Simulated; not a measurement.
# ScCo: the cost of one run

Program: an electronic-structure code. Level of theory: DFT PBE, scalar-relativistic, plane waves, PAW. These are calculated values, not measurements.

### Step 1. Starting point

Symmetry: P-3m1, No. 164, trigonal system. The conventional cell has a = 3.862 Å, b = 3.862 Å, c = 4.433 Å, α = 90.00°, β = 90.00°, γ = 120.00°. Around Sc (site symmetry 3m) lie 3 Co at 2.25 Å and 3 Sc at 2.32 Å. Co (site symmetry -3m) has 2 Co at 2.22 Å as nearest neighbours. Co (site symmetry -3m) is surrounded by 2 Co at 2.22 Å and 6 Sc at 2.25 Å.

Coordinates:

```cif
data_structure
_symmetry_space_group_name_H-M 'P 1'
_symmetry_Int_Tables_number 1
_cell_length_a 3.8615
_cell_length_b 3.8615
_cell_length_c 4.4331
_cell_angle_alpha 90.000
_cell_angle_beta 90.000
_cell_angle_gamma 120.000
_cell_volume 57.25
loop_
_atom_site_label
_atom_site_type_symbol
_atom_site_fract_x
_atom_site_fract_y
_atom_site_fract_z
_atom_site_occupancy
Sc1 Sc 0.33333 0.66667 0.07421 1
Sc2 Sc 0.66667 0.33333 0.92579 1
Co1 Co 0.00000 0.00000 0.50000 1
Co2 Co 0.00000 0.00000 0.00000 1
```

The cell is invented: random cell by space group and Wyckoff sites (P-3m1, No. 164). The dimensions are guesses.

### Step 2. Probe: one point on a coarse mesh

input.yaml reads:

```yaml
crystal:
  lattice:
    - [3.86154506, 0.0, 0.0]
    - [-1.93077253, 3.34419612, 0.0]
    - [0.0, 0.0, 4.43305095]
  atoms:
    - { symbol: Sc, position: [0.33333333, 0.66666667, 0.07421123] }
    - { symbol: Sc, position: [0.66666667, 0.33333333, 0.92578877] }
    - { symbol: Co, position: [0.0, 0.0, 0.5], spin: 3.0 }
    - { symbol: Co, position: [0.0, 0.0, 0.0], spin: 3.0 }
basis:
  ecutwfc: 420
kpoints:
  mp_grid: { grid: [6, 6, 4] }
hamiltonian:
  xc: pbe
scf:
  occupations: { method: gaussian, width: 0.1 }
  lower_state_search: "off"
output:
  forces: true
  stress: true
  eigenvalues: true
  populations: true
magnetization:
  spin_polarized: true
```

Command:

```console
$ dft run input.yaml --threads 1 --pin off --max-ram 2560MiB --backend cpu --events-out ev --progress --plain --runs-dir out
```

Q: Estimate wall time and peak memory on 1 thread of Intel Xeon 6975P-C (Granite Rapids), shared host.

About 5.5 s, with a peak of 0.45 GiB.
